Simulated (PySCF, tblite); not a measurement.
# C₅H₉F₃GeO: geometry, infrared bands and NMR shifts

Wanted: the infrared bands and NMR shifts of C₅H₉F₃GeO (`C=C[C@H](OC)[GeH2][C](F)(F)F`), by calculation.

Computed with tblite 0.8.0 and PySCF 2.14.0, with density-fitted response routines of our own, on a single molecule in the gas phase. Atoms are numbered from 0 throughout.

## (1) The starting structure

19 atoms, charge 0, multiplicity 1; geometry from: force field or distance geometry start.

Bonds of the start (Å): C0–C1 1.33, C1–C2 1.49, C2–O3 1.40, O3–C4 1.39, C2–Ge5 1.92, Ge5–C6 1.93, C6–F7 1.38, C6–F8 1.40, C6–F9 1.40, C0–H10 1.08, C0–H11 1.10, C1–H12 1.07, C2–H13 1.12, C4–H14 1.12, C4–H15 1.11, C4–H16 1.12, Ge5–H17 1.57, Ge5–H18 1.53.

## (2) Geometry optimisation with GFN2-xTB

The job: settings as JSON, then the geometry in Å.

```
{"job": {"kind": "relax", "xc": "GFN2-xTB", "basis": "xTB"}, "charge": 0, "multiplicity": 1}
C     -1.638600    -2.091500    -0.321100
C     -0.990200    -1.014800    -0.762600
C     -0.540000     0.081300     0.147800
O     -0.491800     1.269600    -0.582000
C     -1.344800     2.250500    -0.103600
Ge     1.174100    -0.234600     0.957800
C      2.618400    -0.370300    -0.313200
F      2.440800     0.433200    -1.427000
F      3.778900     0.056900     0.344800
F      2.875300    -1.700400    -0.666300
H     -1.929500    -2.257100     0.702700
H     -1.914300    -2.835300    -1.087100
H     -0.751900    -0.936800    -1.798700
H     -1.273900     0.105600     0.992300
H     -1.079500     2.504000     0.957800
H     -2.421400     1.978100    -0.126000
H     -1.155800     3.184100    -0.685300
H      1.456700     1.023700     1.850800
H      1.177600    -1.436900     1.911500
```

Launch:

```bash
$ OMP_NUM_THREADS=1 python probes_run.py task.json out
```

This one command runs all jobs of the session in turn.

Standard output:

```text
step      E/eV     max force
  0    -963.76161    2.219
  1    -964.07029    1.103
  2    -964.15718    1.159
  3    -964.20441    0.687
  4    -964.23815    0.386
  5    -964.25522    0.460
  6    -964.26952    0.416
  7    -964.28014    0.259
  8    -964.28885    0.252
  9    -964.29410    0.189
 10    -964.29693    0.152
 11    -964.29881    0.112
 12    -964.30069    0.158
 13    -964.30261    0.133
 14    -964.30436    0.110
 15    -964.30590    0.103
 16    -964.30736    0.130
 17    -964.30867    0.138
 18    -964.30968    0.093
 19    -964.31052    0.081
 20    -964.31143    0.100
 21    -964.31246    0.131
 22    -964.31345    0.125
 23    -964.31422    0.069
 24    -964.31482    0.064
 25    -964.31540    0.075
 26    -964.31605    0.106
 27    -964.31682    0.097
 28    -964.31774    0.092
 29    -964.31877    0.110
 30    -964.31974    0.082
 31    -964.32062    0.098
 32    -964.32150    0.082
 33    -964.32260    0.105
 34    -964.32409    0.124
 35    -964.32583    0.123
 36    -964.32748    0.117
 37    -964.32898    0.091
 38    -964.33058    0.134
 39    -964.33272    0.137
 40    -964.33582    0.170
 41    -964.33969    0.188
 42    -964.34314    0.162
 43    -964.34161    0.317
 44    -964.34909    0.202
 45    -964.35186    0.117
 46    -964.35688    0.198
 47    -964.36023    0.164
 48    -964.36415    0.266
 49    -964.36944    0.203
 50    -964.37490    0.145
 51    -964.38144    0.130
 52    -964.38500    0.150
 53    -964.39065    0.144
 54    -964.39295    0.192
 55    -964.39627    0.141
 56    -964.39926    0.123
 57    -964.40383    0.126
 58    -964.40612    0.132
 59    -964.41083    0.153
 60    -964.41484    0.139
 61    -964.41979    0.158
 62    -964.42335    0.300
 63    -964.42812    0.213
 64    -964.43265    0.137
 65    -964.43804    0.153
 66    -964.44044    0.130
 67    -964.44297    0.111
 68    -964.44440    0.130
 69    -964.44670    0.148
 70    -964.45004    0.137
 71    -964.45367    0.116
 72    -964.45610    0.077
 73    -964.45723    0.127
 74    -964.45810    0.071
 75    -964.45894    0.047
 76    -964.45988    0.042
 77    -964.46021    0.039
 78    -964.46054    0.044
 79    -964.46084    0.045
 80    -964.46115    0.037
 81    -964.46141    0.052
 82    -964.46169    0.057
 83    -964.46203    0.049
 84    -964.46247    0.053
 85    -964.46291    0.050
 86    -964.46322    0.034
 87    -964.46342    0.027
 88    -964.46358    0.029
 89    -964.46373    0.031
 90    -964.46388    0.030
 91    -964.46403    0.029
 92    -964.46418    0.025
 93    -964.46430    0.022
 94    -964.46439    0.022
 95    -964.46447    0.023
 96    -964.46454    0.022
 97    -964.46462    0.028
 98    -964.46472    0.031
 99    -964.46482    0.030
100    -964.46491    0.027
101    -964.46499    0.024
102    -964.46507    0.022
103    -964.46515    0.022
104    -964.46525    0.025
105    -964.46536    0.024
106    -964.46546    0.024
107    -964.46554    0.021
108    -964.46562    0.022
109    -964.46570    0.024
110    -964.46577    0.020
111    -964.46582    0.019
112    -964.46588    0.018
113    -964.46596    0.028
114    -964.46606    0.036
115    -964.46613    0.027
116    -964.46616    0.009
```

Step by step: (not every step is listed)

| step | energy from step 0 (eV) | largest force (eV/Å) |
| --- | --- | --- |
| 0 | 0.0000 | 2.2185 |
| 1 | -0.3087 | 1.1032 |
| 2 | -0.3956 | 1.1588 |
| 3 | -0.4428 | 0.6871 |
| 4 | -0.4765 | 0.3861 |
| 5 | -0.4936 | 0.4597 |
| 6 | -0.5079 | 0.4162 |
| 7 | -0.5185 | 0.2589 |
| 8 | -0.5272 | 0.2522 |
| 18 | -0.5481 | 0.0930 |
| 28 | -0.5561 | 0.0922 |
| 38 | -0.5690 | 0.1342 |
| 48 | -0.6025 | 0.2657 |
| 58 | -0.6445 | 0.1325 |
| 68 | -0.6828 | 0.1305 |
| 78 | -0.6989 | 0.0435 |
| 88 | -0.7020 | 0.0291 |
| 98 | -0.7031 | 0.0305 |
| 108 | -0.7040 | 0.0220 |
| 111 | -0.7042 | 0.0193 |
| 112 | -0.7043 | 0.0182 |
| 113 | -0.7043 | 0.0284 |
| 114 | -0.7044 | 0.0361 |
| 115 | -0.7045 | 0.0267 |
| 116 | -0.7045 | 0.0094 |

Distances of close pairs at the start and the end, largest changes first:

```csv
bond,before (Å),after (Å),change (Å)
C2–Ge5,1.922,2.007,+0.085
Ge5–C6,1.929,2.009,+0.080
Ge5–H17,1.569,1.499,-0.070
C6–F8,1.401,1.348,-0.053
C6–F9,1.400,1.349,-0.051
C6–F7,1.385,1.340,-0.045
C4–H16,1.116,1.088,-0.028
C0–H11,1.103,1.076,-0.027
```

The next job starts from the end point, and lists it.

## (3) Harmonic vibrations with GFN2-xTB

The job: settings as JSON, then the geometry in Å.

```
{"job": {"kind": "ir", "xc": "GFN2-xTB", "basis": "xTB"}, "charge": 0, "multiplicity": 1}
C     -1.680417    -1.847843    -0.374339
C     -0.877593    -0.810103    -0.532237
C     -0.500660     0.122765     0.567186
O     -0.310845     1.464477     0.159858
C     -1.482523     2.105617    -0.286765
Ge     1.364421    -0.217219     1.227190
C      2.523813    -0.448007    -0.397365
F      2.290987     0.424941    -1.386823
F      3.830848    -0.334468    -0.089523
F      2.370496    -1.677067    -0.932640
H     -2.137541    -2.068019     0.577410
H     -1.906276    -2.519620    -1.183771
H     -0.421807    -0.591564    -1.489606
H     -1.234413     0.063702     1.383404
H     -2.240370     2.124797     0.505575
H     -1.900550     1.605569    -1.166317
H     -1.198252     3.123192    -0.546156
H      1.902674     0.977294     1.954628
H      1.598204    -1.489195     2.002828
```

Standard output:

```text
mode    cm-1     km/mol
  1      18.6      0.05
  2      28.2      0.15
  3      51.5      0.96
  4      68.2      0.42
  5     117.3      4.51
  6     138.7      4.26
  7     170.1      0.86
  8     173.7      0.28
  9     191.7      1.63
 10     239.8      2.78
 11     288.6     34.13
 12     313.5     11.99
 13     331.7      3.60
 14     413.0     47.08
 15     454.3      5.92
 16     461.2      3.82
 17     494.1      8.85
 18     559.8     14.41
 19     615.2     21.47
 20     636.3    239.68
 21     640.8      3.63
 22     735.7     55.17
 23     771.2    155.62
 24     890.4     17.27
 25     903.2     13.32
 26     989.9     15.48
 27    1010.5    194.48
 28    1020.9     58.59
 29    1032.9    173.79
 30    1074.9     38.73
 31    1099.0     74.48
 32    1107.7    118.04
 33    1134.6      2.85
 34    1145.6      3.38
 35    1182.0      8.31
 36    1252.4      3.53
 37    1297.1      5.83
 38    1400.8      0.50
 39    1407.2      1.30
 40    1463.2      6.46
 41    1483.7      4.07
 42    1696.4      7.31
 43    1942.9    222.43
 44    2040.2    397.75
 45    2838.8     46.20
 46    2915.7     46.75
 47    2943.9     36.54
 48    3033.7     12.37
 49    3055.5     13.43
 50    3093.6     23.38
 51    3133.7     25.44
```

Which atoms move in the most intense modes:

```
cm⁻¹  km/mol                      atoms
 636   239.7         H18 55 %, H17 18 %
 771   155.6         H18 48 %, H17 46 %
1010   194.5  C6 57 %, F9 13 %, F8 11 %
1033   173.8           C6 68 %, F7 13 %
1099    74.5  O3 40 %, C4 23 %, C2 18 %
1108   118.0           C6 67 %, F7 15 %
1943   222.4         H18 80 %, H17 19 %
2040   397.8         H17 80 %, H18 18 %
```

## (4) Nuclear shieldings: PBE0/pcSseg-1

The job, as its differences from that of step 3:

```diff
@@ -1,2 +1,2 @@
-{"job": {"kind": "ir", "xc": "GFN2-xTB", "basis": "xTB"}, "charge": 0, "multiplicity": 1}
+{"job": {"kind": "nmr", "xc": "PBE0", "basis": "pcSseg-1"}, "charge": 0, "multiplicity": 1}
 C     -1.680417    -1.847843    -0.374339
```

Level: GIAO PBE0/pcSseg-1 NMR shielding, non-relativistic, gas phase.

Standard output:

```text
coarse grid: 76648 points
cycle   1  E = -2646.3168095075  dE =  6.549e-01  |g| = 1.280e+00  |ddm| = 3.940e+00
cycle   2  E = -2646.1159717213  dE =  2.008e-01  |g| = 1.690e+00  |ddm| = 1.680e+00
cycle   3  E = -2646.5179573160  dE = -4.020e-01  |g| = 1.704e-01  |ddm| = 1.106e+00
cycle   4  E = -2646.5218098566  dE = -3.853e-03  |g| = 6.840e-02  |ddm| = 1.352e-01
cycle   5  E = -2646.5224047767  dE = -5.949e-04  |g| = 1.323e-02  |ddm| = 5.271e-02
cycle   6  E = -2646.5224335247  dE = -2.875e-05  |g| = 5.123e-03  |ddm| = 1.264e-02
cycle   7  E = -2646.5224382283  dE = -4.704e-06  |g| = 1.017e-03  |ddm| = 3.980e-03
final grid: 163448 points
cycle   8  E = -2646.5225566319  dE =  1.273e-07  |g| = 1.522e-03  |ddm| = 4.048e-03
cycle   9  E = -2646.5225555909  dE =  1.041e-06  |g| = 2.565e-03  |ddm| = 3.426e-03
cycle  10  E = -2646.5225571838  dE = -1.593e-06  |g| = 1.867e-04  |ddm| = 2.105e-03
cycle  11  E = -2646.5225571909  dE = -7.110e-09  |g| = 3.565e-05  |ddm| = 1.710e-04
cycle  12  E = -2646.5225571911  dE = -1.546e-10  |g| = 5.565e-06  |ddm| = 3.023e-05
converged SCF energy = -2646.5225571911

GIAO shielding tensors (ppm)
atom      isotropic    diamagn.    paramagn.     s11        s22        s33       span
  0 C       64.503     254.735    -190.232    -52.093     79.139    166.463    218.556
  1 C       39.599     257.093    -217.494    -76.303     47.875    147.225    223.528
  2 C      104.040     249.543    -145.503     81.340     89.005    141.775     60.435
  3 O      301.475     399.967     -98.492    278.277    295.818    330.331     52.054
  4 C      126.343     244.527    -118.183     91.923    104.674    182.433     90.511
  5 Ge    1470.663    2753.957   -1283.294   1407.925   1461.583   1542.481    134.556
  6 C       46.206     249.455    -203.249     40.382     42.250     55.985     15.603
  7 F      238.232     478.062    -239.830    144.961    247.684    322.050    177.089
  8 F      234.209     470.906    -236.697    136.518    237.635    328.475    191.957
  9 F      230.570     476.306    -245.736    130.841    237.407    323.462    192.622
 10 H       26.140      31.753      -5.612     22.280     25.322     30.819      8.539
 11 H       26.194      29.813      -3.618     22.589     25.309     30.684      8.095
 12 H       25.062      33.851      -8.789     21.469     25.152     28.565      7.096
 13 H       27.430      33.704      -6.275     25.450     26.600     30.239      4.789
 14 H       28.689      29.149      -0.459     24.842     25.968     35.258     10.416
 15 H       28.056      29.906      -1.849     23.636     26.399     34.134     10.499
 16 H       27.879      28.793      -0.914     23.674     25.301     34.662     10.987
 17 H       27.422      28.731      -1.308     21.287     22.489     38.491     17.203
 18 H       27.357      28.302      -0.944     21.177     22.422     38.472     17.295
```

It took 2.1 min on 1 thread of Intel Xeon at 2.70GHz, shared host; peak memory 1.1 GiB.

Shifts follow as δ = σ(reference) − σ, with reference shieldings (ppm) from runs at the same level and on the same kind of geometry: 1H TMS 31.72, 13C TMS 186.9, 19F CFCl3 170.9, 17O H2O 336.1, 73Ge GeMe4 1331. The references are single molecules in the gas phase, so shifts against H2O, NH3, PH3, H3PO4 or CFCl3 are not on the usual liquid scales and can be off by tens of ppm. Atoms listed in one row are averaged.

```csv
atoms,environment,σ (ppm),δ (ppm)
C1,alkene CH,39.6,147.3
C6,CF3 carbon,46.2,140.7
C0,terminal =CH2 carbon,64.5,122.4
C2,allylic sp3 CH bonded to Ge and O,104.0,82.9
C4,methyl carbon bonded to O,126.3,60.6
H12,hydrogen on an alkene CH,25.06,6.66
H10,hydrogen on a terminal =CH2 carbon,26.14,5.58
H11,hydrogen on a terminal =CH2 carbon,26.19,5.52
H18,hydrogen on a germanium bonded to 2 C,27.36,4.36
H17,hydrogen on a germanium bonded to 2 C,27.42,4.29
H13,hydrogen on an allylic sp3 CH bonded to Ge and O,27.43,4.29
"H14, H15, H16",hydrogen on a methyl carbon bonded to O,28.21,3.51
O3,ether oxygen,301.5,34.6
Ge5,"germanium bonded to 2 C, 2 H",1471,-140
"F7, F8, F9",fluorine of a CF3 group,234.3,-63.4
```

Charges from the same density, by scheme (e):

```
     atoms  Mulliken    IAO  Hirshfeld  ESP fit
        C0     -0.11  -0.32      -0.10    -0.44
        C1     -0.20  -0.16      -0.05    -0.22
        C2     -0.20  -0.13      -0.03     0.28
        O3     -0.53  -0.39      -0.14    -0.34
        C4     -0.01  -0.20      -0.04    -0.19
       Ge5      0.52   0.62       0.32     0.04
        C6      0.53   0.58       0.17     0.46
F7, F8, F9     -0.27  -0.28      -0.11    -0.19
```

Mayer bond orders: C0–C1 1.94, C1–C2 0.99, C2–O3 0.86, O3–C4 0.92, C2–Ge5 0.84, Ge5–C6 0.80, C6–F7 0.96, C6–F8 0.96, C6–F9 0.95.

The fields below are evaluated on a grid from the run's orbitals.

Frontier orbitals at PBE0/pcSseg-1, with the share of their density that lies nearest to each atom:

| orbital | energy (eV) | lies on |
| --- | --- | --- |
| HOMO | -7.53 | C0 30 %; C1 21 %; C2 12 % |
| LUMO | -0.41 | C0, C1 about 24 % each; H10, H11 about 8 % each; Ge5 8 % |

ELF in a plane through or near 6 of the atoms.

Ten even steps from '0' (0.00) to '9' (1.00):
```
0000000000000000000000000000
0000000000000000000000000000
0000000000000000000000000000
0000000000000000002100000000
0000000000000000299970000000
0000000000000010299980000000
0000134000000465279840000000
0001588301000588633430000000
0002766635300268448960000000
0002787473610011006860000000
0000210454300145300000000000
0000004775101543563000000000
0000014786103652887510000000
0000001232004676566410000000
0000000000003457984100000000
0000000000000169995000000000
0000000000000038972000000000
0000000000000000100000000000
0000000000000000000000000000
0000000000000000000000000000
```
The map spans 12.6 Å across and 11.4 Å up, centred on the molecule. Atoms in the plane (x, y in Å): C1 (0.6, -1.1), C4 (2.1, 1.5), C6 (-2.5, 0.3), F8 (-3.7, 0.9), H11 (1.1, -3.1), H16 (2.2, 2.5).

On the surface of density 0.002 e/bohr³ the electrostatic potential runs from -1.07 V near O3 to 1.16 V near H17.

## (5) Results

| quantity | value |
| --- | --- |
| strongest single infrared mode (GFN2-xTB) | 2040 cm⁻¹, 398 km/mol |
| zero-point energy (GFN2-xTB) | 79.3 kcal/mol |
| 13C shifts against TMS (PBE0/pcSseg-1) | 147.3, 140.7, 122.4, 82.9, 60.6 ppm |
| 1H shifts against TMS (PBE0/pcSseg-1, means over atoms taken as alike) | 6.66, 5.58, 5.52, 4.36, 4.29, 4.29, 3.51 ppm |
| 17O shifts against H2O (PBE0/pcSseg-1) | 34.6 ppm |
| 73Ge shifts against GeMe4 (PBE0/pcSseg-1) | -140 ppm |
| 19F shifts against CFCl3 (PBE0/pcSseg-1, means over atoms taken as alike) | -63.4 ppm |
| surface potential, least and greatest | -1.07 V and 1.16 V |

Over 116 steps the energy fell by 0.705 eV; of the close pairs, C2–Ge5 changed most, 1.922 to 2.007 Å. All 51 modes are real, so the xTB geometry is a minimum. The strongest single mode, at 2040 cm⁻¹, moves mainly H17. GFN2-xTB is a fitted tight-binding method: band positions and strengths are rough. Its intensities can rank the bands wrongly. The most deshielded carbon is C1 (alkene CH), at 147.3 ppm: as expected for a trigonal carbon in a double bond. The most deshielded hydrogen is H12 (hydrogen on an alkene CH), at 6.66 ppm: attached to an sp2 carbon and in the plane of the double bond. By nearest atom (PBE0/pcSseg-1), the HOMO sits on C0 30 %; C1 21 % and the LUMO on C0, C1 about 24 % each; H10, H11 about 8 % each. Spin-orbit coupling is left out, which matters for shieldings and couplings at and beside the heavy atoms.
